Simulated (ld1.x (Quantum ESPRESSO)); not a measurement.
# Gd: generating and testing an ultrasoft potential

Task: generate the file, and judge it by its errors in other configurations, its logarithmic derivatives, its ghosts and its cutoff.

Program: ld1.x (Quantum ESPRESSO) 7.5. Reference atom: PBE, scalar-relativistic, spherical and spin-unpolarised. All values are calculated.

**1. The atom and the settings**

Typed settings, in words:

| Item | Value |
| --- | --- |
| element | gadolinium (Gd, Z = 64) |
| type | ultrasoft |
| frozen core | [Kr] 4d10 |
| valence charge | 18 |
| reference configuration | 4f7 5s2 5p6 5d1 6s1.5 6p0 (charge +0.5) |
| partial waves | 5s (bound): rcut 1.70, rcutus 2.00 bohr; 6s (bound): rcut 1.70, rcutus 2.00 bohr; 5p (bound): rcut 2.30, rcutus 2.95 bohr; 6p (bound, empty): rcut 2.30, rcutus 2.95 bohr; 5d (bound): rcut 1.95, rcutus 2.70 bohr; 5d channel at 1.55 Ry: rcut 1.95, rcutus 2.70 bohr; 4f (bound): rcut 0.75, rcutus 1.05 bohr; 4f channel at 2.2 Ry: rcut 0.75, rcutus 1.05 bohr |
| local potential | all-electron potential smoothed inside 1.65 bohr (lloc = -1) |
| core correction | a·sin(br)/r model core, default radius (core density twice the valence density) |
| augmentation charge | PSQ, radius 0.65 bohr |

**2. The generation run**

The input, Gd.in:

```
 &input
   title='Gd', zed=64., rel=1, dft='PBE', iswitch=3,
   config='[Xe] 4f7 5d1 6s1.5 6p0',
   nld=4, rlderiv=3.20, eminld=-6.0, emaxld=5.0, deld=0.02
 /
 &inputp
   pseudotype=3, tm=.true., lloc=-1, rcloc=1.65,
   nlcc=.true.,
   which_augfun='PSQ', rmatch_augfun=0.65,
   file_pseudopw='Gd.UPF', file_wfcaegen='ae.wfc', file_wfcncgen='nc.wfc', file_beta='beta', file_chi='chi', file_wfcusgen='us.wfc'
 /
8
5S  1  0   2.00   0.00  1.70  2.00  0.0
6S  2  0   1.50   0.00  1.70  2.00  0.0
5P  2  1   6.00   0.00  2.30  2.95  0.0
6P  3  1   0.00   0.00  2.30  2.95  0.0
5D  3  2   1.00   0.00  1.95  2.70  0.0
5D  3  2   0.00   1.55  1.95  2.70  0.0
4F  4  3   7.00   0.00  0.75  1.05  0.0
4F  4  3   0.00   2.20  0.75  1.05  0.0
 &test
   configts(1)='4f7 5s2 5p6 5d1 6s1.5 6p0'
 /
```

Run with:

```console
$ ld1.x < Gd.in > Gd.out
```

What the program wrote to Gd.out (without the banner and most projector matrices):

```text
     Program LD1 v.7.5
     --------------------------- All-electron run ----------------------------

     Gd
     scalar relativistic calculation

     atomic number is 64.00
     dft =PBE   lsd =0 sic =0 latt =0  beta=0.20 tr2=1.0E-14
     Exchange-correlation= PBE
                           (   1   4   3   4   0   0   0)
     mesh =1263 r(mesh) = 101.10069 a.u. xmin = -7.00 dx = 0.01250
     1 Ry =  13.60569312 eV, c = 137.03599908

     n l     nl                  e(Ry)          e(Ha)          e(eV)
     1 0     1S 1( 2.00)     -3682.8692     -1841.4346    -50107.9887
     2 0     2S 1( 2.00)      -608.2740      -304.1370     -8275.9895
     2 1     2P 1( 6.00)      -541.2849      -270.6424     -7364.5559
     3 0     3S 1( 2.00)      -135.0225       -67.5113     -1837.0752
     3 1     3P 1( 6.00)      -114.2735       -57.1368     -1554.7707
     4 0     4S 1( 2.00)       -27.3747       -13.6874      -372.4524
     4 1     4P 1( 6.00)       -20.5361       -10.2680      -279.4075
     3 2     3D 1(10.00)       -86.8986       -43.4493     -1182.3154
     5 0     5S 1( 2.00)        -3.8775        -1.9388       -52.7561
     5 1     5P 1( 6.00)        -2.2256        -1.1128       -30.2802
     4 2     4D 1(10.00)       -11.0786        -5.5393      -150.7325
     4 3     4F 1( 7.00)        -0.8607        -0.4303       -11.7100
     5 2     5D 1( 1.00)        -0.3926        -0.1963        -5.3419
     6 0     6S 1( 1.50)        -0.4866        -0.2433        -6.6202
     6 1     6P 1( 0.00)        -0.2532        -0.1266        -3.4444

     final scf error:  3.0E-15 reached in  35 iterations

     Etot =  -22542.050750 Ry,  -11271.025375 Ha, -306700.224873 eV

     Ekin =   24207.789980 Ry,   12103.894990 Ha,  329363.761657 eV
     Encl =  -54975.893567 Ry,  -27487.946783 Ha, -747985.137033 eV
     Eh   =    8722.941209 Ry,    4361.470604 Ha,  118681.661219 eV
     Exc  =    -496.888373 Ry,    -248.444186 Ha,   -6760.510716 eV

     normalization and overlap integrals

     s(1S/1S) =  1.000000  <r> =   0.0219  <r2> =    0.0007  r(max) =   0.0140
     s(2S/2S) =  1.000000  <r> =   0.0933  <r2> =    0.0103  r(max) =   0.0794
     s(2P/2P) =  1.000000  <r> =   0.0824  <r2> =    0.0083  r(max) =   0.0642
     s(3S/3S) =  1.000000  <r> =   0.2444  <r2> =    0.0682  r(max) =   0.2239
     s(3P/3P) =  1.000000  <r> =   0.2430  <r2> =    0.0684  r(max) =   0.2212
     s(4S/4S) =  1.000000  <r> =   0.5528  <r2> =    0.3448  r(max) =   0.5174
     s(4P/4P) =  1.000000  <r> =   0.5851  <r2> =    0.3893  r(max) =   0.5372
     s(3D/3D) =  1.000000  <r> =   0.2212  <r2> =    0.0575  r(max) =   0.1811
     s(5S/5S) =  1.000000  <r> =   1.3325  <r2> =    1.9970  r(max) =   1.1956
     s(5P/5P) =  1.000000  <r> =   1.5600  <r2> =    2.7650  r(max) =   1.3547
     s(4D/4D) =  1.000000  <r> =   0.6359  <r2> =    0.4690  r(max) =   0.5577
     s(4F/4F) =  1.000000  <r> =   0.8654  <r2> =    0.9867  r(max) =   0.5647
     s(5D/5D) =  1.000000  <r> =   2.6852  <r2> =    8.7458  r(max) =   1.9467
     s(6S/6S) =  1.000000  <r> =   3.8132  <r2> =   16.4188  r(max) =   3.2908
     s(6P/6P) =  1.000000  <r> =   5.0527  <r2> =   28.9695  r(max) =   4.2786

     ------------------------ End of All-electron run ------------------------

     --------------------- Generating US pseudopotential ---------------------

      Generating local potential from pseudized AE potential:
      Matching radius rcloc =   1.6500

      Local pseudo, rcloc= 1.634 Estimated cut-off energy=     9.26 Ry

      Computing core charge for nlcc:

       r > 0.83 : true rho core
       r < 0.83 : rho core = a sin(br)/r    a=  39.24  b=   3.19

      Integrated core pseudo-charge :  13.59
      Wfc-us  5S rcutus= 1.996  Estimated cut-off energy=    13.61 Ry
      Wfc-us  6S rcutus= 1.996  Estimated cut-off energy=    26.86 Ry
      Wfc-us  5P rcutus= 2.978  Estimated cut-off energy=     9.96 Ry
      Wfc-us  6P rcutus= 2.978  Estimated cut-off energy=    18.72 Ry
      Wfc-us  5D rcutus= 2.694  Estimated cut-off energy=    15.72 Ry
      Wfc-us  5D rcutus= 2.694  Estimated cut-off energy=    28.47 Ry
      Wfc-us  4F rcutus= 1.042  Estimated cut-off energy=   144.81 Ry
      Wfc-us  4F rcutus= 1.042  Estimated cut-off energy=   188.20 Ry

     Q pseudized with Bessel functions
     Expected ecutrho=    3251.7555 due to l1=  1   l2=  2

     ------------------- End of pseudopotential generation -------------------

     [... the all-electron block is printed once more ...]


     Computing logarithmic derivative in   3.18957
     Computing logarithmic derivative in   3.18957
     Computing the partial wave expansion
     R is outside the sphere for l=    0 j= 0.00
     R is outside the sphere for l=    0 j= 0.00
     R is outside the sphere for l=    1 j= 0.00
     R is outside the sphere for l=    1 j= 0.00
     R is outside the sphere for l=    2 j= 0.00
     R is outside the sphere for l=    2 j= 0.00
     R is outside the sphere for l=    3 j= 0.00
     R is outside the sphere for l=    3 j= 0.00

     ---------------------- Testing the pseudopotential ----------------------

     Gd
     scalar relativistic calculation

     atomic number is 64.00   valence charge is 18.00
     dft =PBE   lsd =0 sic =0 latt =0  beta=0.20 tr2=1.0E-14
     mesh =1263 r(mesh) = 101.10069 xmin = -7.00 dx = 0.01250

     n l     nl             e AE (Ry)        e PS (Ry)    De AE-PS (Ry)
     4 3     4F   1( 7.00)       -0.86067       -0.86062       -0.00005
     1 0     5S   1( 2.00)       -3.87750       -3.87747       -0.00003
     2 1     5P   1( 6.00)       -2.22555       -2.22552       -0.00003
     3 2     5D   1( 1.00)       -0.39263       -0.39261       -0.00001
     2 0     6S   1( 1.50)       -0.48658       -0.48657       -0.00001
     3 1     6P   1( 0.00)       -0.25316       -0.25317        0.00001

     eps = 9.8E-16  iter =  6

     Etot =  -22542.050750 Ry,  -11271.025375 Ha, -306700.224873 eV
     Etotps =  -258.163403 Ry,    -129.081702 Ha,   -3512.492040 eV

     Ekin =     107.971305 Ry,      53.985652 Ha,    1469.024436 eV
     Encl =    -512.090894 Ry,    -256.045447 Ha,   -6967.351558 eV
     Ehrt =     199.992419 Ry,      99.996209 Ha,    2721.035478 eV
     Ecxc =     -66.979561 Ry,     -33.489780 Ha,    -911.303346 eV
     (Ecc =     -34.164508 Ry,     -17.082254 Ha,    -464.831813 eV)
     Epseu=      12.943328 Ry,       6.471664 Ha,     176.102950 eV

     ---------------------- End of pseudopotential test ----------------------
```

It took 2.3 s on 1 thread of Neoverse-V1, shared host. (Generation and the later configuration tests together.)

Partial waves on a coarse radial grid (AE all-electron, PS pseudo):

```
r (bohr)    5d AE   5d PS
   0.148   0.1750  0.0012
   0.295  -0.0781  0.0093
   0.443  -0.2650  0.0303
   0.590  -0.2232  0.0675
   0.738  -0.0646  0.1222
   0.885   0.1163  0.1916
   1.033   0.2793  0.2723
   1.180   0.4088  0.3567
   1.328   0.5052  0.4388
   1.475   0.5711  0.5111
   1.623   0.6128  0.5692
   1.770   0.6349  0.6093
   1.918   0.6426  0.6314
   2.065   0.6395  0.6370
   2.213   0.6286  0.6296
   2.360   0.6125  0.6136
   2.508   0.5926  0.5929
   2.655   0.5704  0.5705
   2.802   0.5470  0.5470
   2.950   0.5226  0.5226
   3.098   0.4979  0.4979
   3.245   0.4735  0.4735
   3.393   0.4492  0.4492
   3.540   0.4255  0.4255
   3.688   0.4021  0.4021
   3.835   0.3794  0.3794
```

**3. Transferability test**

The input, Gd.test.in:

```
 &input
   title='Gd', zed=64., rel=1, dft='PBE', iswitch=2,
   config='[Xe] 4f7 5d1 6s1.5 6p0'
 /
 &test
   file_pseudo='Gd.UPF', nconf=8,
   configts(1)='4f7 5s2 5p6 5d1 6s1.5 6p0',
   configts(2)='4f7 5s2 5p6 5d1 6s2 6p0',
   configts(3)='4f7 5s2 5p6 5d1 6s1 6p0',
   configts(4)='4f7 5s2 5p6 5d1 6s0 6p0',
   configts(5)='4f6 5s2 5p6 5d2 6s1 6p0',
   configts(6)='4f6 5s2 5p6 5d2 6s2 6p0',
   configts(7)='4f7 5s2 5p5 5d1 6s2 6p0',
   configts(8)='4f7 5s2 5p6 5d0 6s2 6p0'
 /
```

Run with:

```console
$ ld1.x < Gd.test.in > Gd.test.out
```

Gd.test.out, the pseudopotential blocks:

```text
     ---------------------- Testing the pseudopotential ----------------------

     Gd
     scalar relativistic calculation

     atomic number is 64.00   valence charge is 18.00
     dft =PBE   lsd =0 sic =0 latt =0  beta=0.20 tr2=1.0E-14
     mesh =1263 r(mesh) = 101.10069 xmin = -7.00 dx = 0.01250

     n l     nl             e AE (Ry)        e PS (Ry)    De AE-PS (Ry)
     4 3     4F   1( 7.00)       -0.86067       -0.86062       -0.00005
     1 0     5S   1( 2.00)       -3.87750       -3.87747       -0.00003
     2 1     5P   1( 6.00)       -2.22555       -2.22552       -0.00003
     3 2     5D   1( 1.00)       -0.39263       -0.39261       -0.00001
     2 0     6S   1( 1.50)       -0.48658       -0.48657       -0.00001
     3 1     6P   1( 0.00)       -0.25316       -0.25317        0.00001

     eps = 8.6E-16  iter =  6

     Etot =  -22542.050750 Ry,  -11271.025375 Ha, -306700.224873 eV
     Etotps =  -258.163403 Ry,    -129.081702 Ha,   -3512.492040 eV

     Ekin =     107.971305 Ry,      53.985652 Ha,    1469.024436 eV
     Encl =    -512.090894 Ry,    -256.045447 Ha,   -6967.351559 eV
     Ehrt =     199.992419 Ry,      99.996209 Ha,    2721.035479 eV
     Ecxc =     -66.979561 Ry,     -33.489780 Ha,    -911.303346 eV
     (Ecc =     -34.164508 Ry,     -17.082254 Ha,    -464.831813 eV)
     Epseu=      12.943328 Ry,       6.471664 Ha,     176.102950 eV

     ---------------------- End of pseudopotential test ----------------------

     ---------------------- Testing the pseudopotential ----------------------

     Gd
     [...]
     n l     nl             e AE (Ry)        e PS (Ry)    De AE-PS (Ry)
     4 3     4F   1( 7.00)       -0.63921       -0.64321        0.00400
     1 0     5S   1( 2.00)       -3.65584       -3.65807        0.00223
     2 1     5P   1( 6.00)       -2.00387       -2.00519        0.00131
     3 2     5D   1( 1.00)       -0.18615       -0.18660        0.00044
     2 0     6S   1( 2.00)       -0.30324       -0.30316       -0.00007
     3 1     6P   1( 0.00)       -0.09796       -0.09907        0.00110

     eps = 8.3E-15  iter = 22

     Etot =  -22542.247590 Ry,  -11271.123795 Ha, -306702.903008 eV
     Etotps =  -258.360286 Ry,    -129.180143 Ha,   -3515.170771 eV
     dEtot_ae =      -0.196839 Ry
     dEtot_ps =      -0.196883 Ry,   Delta E=       0.000044 Ry

     [...]
     ---------------------- End of pseudopotential test ----------------------

     ---------------------- Testing the pseudopotential ----------------------

     Gd
     [...]
     n l     nl             e AE (Ry)        e PS (Ry)    De AE-PS (Ry)
     4 3     4F   1( 7.00)       -1.10470       -1.10801        0.00332
     1 0     5S   1( 2.00)       -4.12176       -4.12384        0.00209
     2 1     5P   1( 6.00)       -2.46922       -2.47107        0.00185
     3 2     5D   1( 1.00)       -0.61762       -0.61820        0.00057
     2 0     6S   1( 1.00)       -0.68174       -0.68182        0.00009
     3 1     6P   1( 0.00)       -0.42135       -0.42053       -0.00082

     eps = 3.7E-15  iter = 17

     Etot =  -22541.759205 Ry,  -11270.879602 Ha, -306696.258189 eV
     Etotps =  -257.871760 Ry,    -128.935880 Ha,   -3508.524032 eV
     dEtot_ae =       0.291546 Ry
     dEtot_ps =       0.291643 Ry,   Delta E=      -0.000097 Ry

     [...]
     ---------------------- End of pseudopotential test ----------------------
```

5 tests gave no usable energy difference (4f7 5s2 5p6 5d1 6s0 6p0; 4f6 5s2 5p6 5d2 6s1 6p0; 4f6 5s2 5p6 5d2 6s2 6p0; 4f7 5s2 5p5 5d1 6s2 6p0; others); the test run stopped with "negative rho".

The tests as a table, with energies relative to 4f7 5s2 5p6 5d1 6s1.5 6p0.

| valence configuration | charge | ΔE all-electron (eV) | error AE − PS (meV) |
| --- | --- | --- | --- |
| 4f7 5s2 5p6 5d1 6s2 6p0 | 0 | -2.678 | +0.6 |
| 4f7 5s2 5p6 5d1 6s1 6p0 | +1 | 3.967 | -1.3 |

**4. Does it scatter like the atom?**

Taken from the files of the generation run. The phase is arctan(r·u′/u) with u = r·R, unwrapped, with energies in Ry. A pole is an energy at which the radial function vanishes at the test radius. The pseudo phase is shifted by a multiple of π to meet the all-electron one at the reference energy. Levels narrower than the energy grid can be missing from the poles. Left out: p, d, where the overlap operator is not positive , so their phases aren't trusted. The last column is the largest difference on the grid between −1 and +1 Ry.

| channel | radius (bohr) | reference (Ry) | poles AE | poles PS | window around the reference with phases within 0.05 rad (Ry) | largest difference near zero (rad) |
| --- | --- | --- | --- | --- | --- | --- |
| s | 3.19 | -0.49 | -3.86, 1.43 | -3.86, 1.38, 4.12 | below 2.6 | 0.003 |
| f | 3.19 | -0.86 | -0.84, 2.60 | -0.84, 2.60 | the whole range | 0.000 |

Phases (rad) along the scan:

```
E (Ry)    s AE    s PS    f AE    f PS
 -6.00   1.429   1.429   1.446   1.446
 -5.48   1.420   1.420   1.441   1.441
 -4.96   1.409   1.409   1.435   1.435
 -4.44   1.392   1.392   1.427   1.427
 -3.92   1.123   1.123   1.419   1.419
 -3.40  -1.755  -1.756   1.409   1.409
 -2.88  -1.787  -1.787   1.396   1.396
 -2.36  -1.825  -1.825   1.380   1.380
 -1.84  -1.884  -1.884   1.359   1.359
 -1.32  -1.999  -1.999   1.325   1.325
 -0.80  -2.326  -2.326  -1.758  -1.758
 -0.28  -3.606  -3.606  -1.901  -1.901
  0.24  -4.395  -4.397  -2.048  -2.048
  0.76  -4.599  -4.602  -2.523  -2.523
  1.28  -4.693  -4.698  -3.968  -3.967
  1.80  -4.755  -4.766  -4.495  -4.495
  2.32  -4.810  -4.837  -4.659  -4.659
  2.84  -4.874  -4.966  -4.752  -4.752
  3.36  -4.974  -6.149  -4.835  -4.835
  3.88  -5.210  -7.757  -4.957  -4.957
  4.40  -6.225  -7.933  -5.302  -5.300
  4.92  -7.356  -8.118  -6.934  -6.926
```

**5. Cutoff and ghost test in a Bessel basis**

A separate test, outside the generator: the pseudo-atom's Hamiltonian at the reference potential is diagonalised in spherical Bessel functions j_l(qr) that vanish at 20 bohr, with q² up to the cutoff.

No cutoffs are read. The overlap operator is not positive in p, d (lowest eigenvalue -0.513), so the test is not defined there. The ghost test is not conclusive.

**6. Summary of results**

```
                                                quantity                                                     value
                                                 cutoffs                                            not determined
                                            bound ghosts                                            not determined
                            largest test error (AE − PS)  -1.3 meV, for 4f7 5s2 5p6 5d1 6s1 6p0 (5 tests unsolved)
largest phase difference near zero energy, channels read                                                 0.003 rad
         lowest eigenvalue of the overlap (Bessel basis)                                                -0.513 (p)
               density cutoff estimated by the generator                                                   3252 Ry
```

In words: The overlap operator is not positive definite in p, d, so a plane-wave run would break down once the basis is large enough. By total energies transferability is very good where solved: the largest error is 1.3 meV on 4.0 eV, for 4f7 5s2 5p6 5d1 6s1 6p0. The test run broke off, so later configurations gave nothing; the verdict rests on few tests. No cutoffs are read. Ghosts could not be judged. Near zero energy the phases of the channels with partial waves that could be evaluated agree within 0.003 rad. These are tests on the free atom; a crystal test is still owed.
